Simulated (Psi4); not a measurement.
# SVWN5/aug-cc-pVDZ run of GaH3F− ([GaFH3]-)

What is the energy change on altering one bond length of GaH3F− ([GaFH3]-) at SVWN5/aug-cc-pVDZ? 

Program for the calculation: Psi4 1.11.

4 further runs of the same task are left out: 4 that didn't finish.

**1. The system as given**

GaH3F− has 5 atoms, charge -1, and is taken as a singlet. As SMILES, `[H][Ga-]([H])([H])[F]`. Geometry: a GFN2-xTB relaxation, a rough one for these elements and not checked as a minimum.

Bond lengths: Ga1–F2 1.780 Å, Ga1–H3 1.555 Å, Ga1–H4 1.553 Å, Ga1–H5 1.555 Å. Angles: F2–Ga1–H3 106.3°, F2–Ga1–H4 106.5°, F2–Ga1–H5 106.5°, H3–Ga1–H4 112.2°, H3–Ga1–H5 112.4°, H4–Ga1–H5 112.4°.

**2. Energy and forces at SVWN5/aug-cc-pVDZ**

input.inp reads:

```
memory 1.6 GB

molecule {
  -1 1
  Ga    -0.001630     0.000950    -0.092090
  F      0.012090    -0.018880     1.687450
  H      1.487040     0.011700    -0.540050
  H     -0.751680     1.294240    -0.514180
  H     -0.745820    -1.288010    -0.541120
  symmetry c1
  no_reorient
  no_com
}

set basis aug-cc-pVDZ
set puream true
set e_convergence 1e-09
set d_convergence 1e-08
set scf_type pk
set dft_radial_points 99
set dft_spherical_points 590

energy_value, wavefunction = gradient('scf', dft_functional={"name": "SVWN5", "x_functionals": {"LDA_X": {}}, "c_functionals": {"LDA_C_VWN": {}}}, return_wfn=True)
oeprop(wavefunction, 'QUADRUPOLE', 'MAYER_INDICES', 'WIBERG_LOWDIN_INDICES', title='SCF')
print_variables()
```

Command:

```
$ psi4 -i input.inp -o input.out -n 1
```

input.out:

```text
[...]
  Running in c1 symmetry.
[...]
  Nuclear repulsion =  120.580453360537604
[...]
  Multiplicity = 1
[...]
  Nalpha       = 22
  Nbeta        = 22
[...]
    Number of basis functions: 86
[...]
   @RKS iter   1: -2021.64039914071350   -2.33037e+00   1.60834e-02 DIIS/ADIIS
[...]
   @RKS iter  11: -2022.86243177482606   -1.34150e-11   9.46502e-09 DIIS
[...]
    Orbital Energies [Eh]
    ---------------------
    Doubly Occupied:
       1A   -370.015246     2A    -45.055219     3A    -39.954193
       4A    -39.954191     5A    -39.954122     6A    -23.835375
       7A     -5.023566     8A     -3.367017     9A     -3.365407
      10A     -3.365401    11A     -0.794502    12A     -0.517509
      13A     -0.517483    14A     -0.513655    15A     -0.513015
      16A     -0.513007    17A     -0.220561    18A     -0.116805
      19A     -0.114879    20A     -0.114854    21A     -0.039620
      22A     -0.039430
[...]
  @RKS Final Energy: -2022.86243177482606
   => Energetics <=
    Nuclear Repulsion Energy =            120.5804533605376037
    One-Electron Energy =               -3074.8748165650285955
    Two-Electron Energy =                1014.4854819924241838
    DFT Exchange-Correlation Energy =     -83.0535505627594404
    Empirical Dispersion Energy =           0.0000000000000000
    VV10 Nonlocal Energy =                  0.0000000000000000
    Total Energy =                      -2022.8624317748260637
[...]
  -Total Gradient:
     Atom            X                  Y                   Z
    ------   -----------------  -----------------  -----------------
       1       -0.000126446026     0.000036406907     0.016935067677
       2       -0.000132034706     0.000313356200    -0.029939797908
       3       -0.014597441991    -0.000039592754     0.004455826326
       4        0.007572399960    -0.012917104045     0.004159594750
       5        0.007283442129     0.012606943718     0.004387210775
[...]
 Multipole Moments:
 ------------------------------------------------------------------------------------
     Multipole            Electronic (a.u.)      Nuclear  (a.u.)        Total (a.u.)
 ------------------------------------------------------------------------------------
 L = 1.  Multiply by 2.5417464519 to convert [e a0] to [Debye]
 Dipole X            :         -0.0969186            0.0903667           -0.0065519
 Dipole Y            :          0.2390542           -0.2315670            0.0074871
 Dipole Z            :        -20.8978846           20.2898193           -0.6080653
 Magnitude           :                                                    0.6081467
 L = 2.  Multiply by 1.3450342976 to convert [e a0^2] to [Debye ang]
 Quadrupole XX       :        -35.7034397           11.9057735          -23.7976662
 Quadrupole XY       :         -0.0139557            0.0109465           -0.0030092
[...]
```

Wall time 20 s (1 thread of Intel Xeon 6975P-C (Granite Rapids), shared host); peak memory 0.68 GiB.

**3. The distorted shape: a single-point energy at SVWN5/aug-cc-pVDZ**

job.dat reads:

```
memory 1600 MB

molecule m {
  -1 1
  Ga    -1.192603    -0.007650     0.266289
  F     -1.178883    -0.027480     2.045829
  H      1.487040     0.011700    -0.540050
  H     -1.942653     1.285640    -0.155801
  H     -1.936793    -1.296610    -0.182741
  symmetry c1
  no_reorient
  no_com
}

set globals {
  basis aug-cc-pVDZ
  puream true
  e_convergence 1e-09
  d_convergence 1e-08
  scf_type pk
  dft_radial_points 99
  dft_spherical_points 590
}

E = energy("scf", dft_functional={"name": "SVWN5", "x_functionals": {"LDA_X": {}}, "c_functionals": {"LDA_C_VWN": {}}})
```

Command:

```
$ psi4 -i job.dat -o job.out -n 1
```

job.out:

```text
[...]
  Running in c1 symmetry.
[...]
  Nuclear repulsion =  115.267930336131272
[...]
  Multiplicity = 1
[...]
  Nalpha       = 22
  Nbeta        = 22
[...]
    Number of basis functions: 86
[...]
   @RKS iter   1: -2021.16615190490438   -2.07858e+00   1.59029e-02 ADIIS/DIIS
[...]
   @RKS iter  14: -2022.79596067960301   -2.27374e-12   2.15385e-09 DIIS
[...]
    Orbital Energies [Eh]
    ---------------------
    Doubly Occupied:
       1A   -370.072365     2A    -45.110258     3A    -40.010694
       4A    -40.008865     5A    -40.008718     6A    -23.876454
       7A     -5.079500     8A     -3.424503     9A     -3.421399
      10A     -3.419531    11A     -0.833799    12A     -0.571964
      13A     -0.571056    14A     -0.568311    15A     -0.567409
      16A     -0.566165    17A     -0.248668    18A     -0.155590
      19A     -0.151808    20A     -0.140316    21A     -0.078494
      22A     -0.013837
[...]
  @RKS Final Energy: -2022.79596067960301
   => Energetics <=
    Nuclear Repulsion Energy =            115.2679303361312719
    One-Electron Energy =               -3062.2183942827423380
    Two-Electron Energy =                1007.0759715131050598
    DFT Exchange-Correlation Energy =     -82.9214682460971204
    Empirical Dispersion Energy =           0.0000000000000000
    VV10 Nonlocal Energy =                  0.0000000000000000
    Total Energy =                      -2022.7959606796030130
[...]
 Multipole Moments:
 ------------------------------------------------------------------------------------
     Multipole            Electronic (a.u.)      Nuclear  (a.u.)        Total (a.u.)
 ------------------------------------------------------------------------------------
 L = 1.  Multiply by 2.5417464519 to convert [e a0] to [Debye]
 Dipole X            :         94.7308120          -94.4353706            0.2954414
 Dipole Y            :          0.9245765           -0.9141361            0.0104404
 Dipole Z            :        -49.4581172           48.7338220           -0.7242952
 Magnitude           :                                                    0.7823031
[...]
```

Run time: 10 s. Hardware: 1 thread of Intel Xeon 6975P-C (Granite Rapids), shared host; peak memory 0.68 GiB.

**4. Summary of results**

Level: SVWN5/aug-cc-pVDZ.

| quantity | value |
| --- | --- |
| first shape: total energy | -2022.86243 Eh |
| first shape: HOMO energy | -1.07 eV |
| first shape: LUMO energy | 3.05 eV |
| first shape: HOMO–LUMO gap (to an unbound level, set by the basis) | 4.12 eV |
| first shape: largest force on an atom | 1.540 eV/Å |
| distorted shape: total energy | -2022.79596 Eh |
| distorted shape: HOMO energy | -0.38 eV |
| distorted shape: LUMO energy | 2.31 eV |
| distorted shape: HOMO–LUMO gap (to an unbound level, set by the basis) | 2.69 eV |
| energy change with the Ga1–H3 bond stretched from 1.555 to 2.798 Å | 1.809 eV |

What this shows: With the Ga1–H3 bond stretched from 1.555 to 2.798 Å the energy rises by 1.81 eV (175 kJ/mol). The first shape isn't relaxed at this level, so the change isn't measured from a minimum. The largest force (first shape) is 1.54 eV/Å: the shape isn't a stationary point for this species at this level.
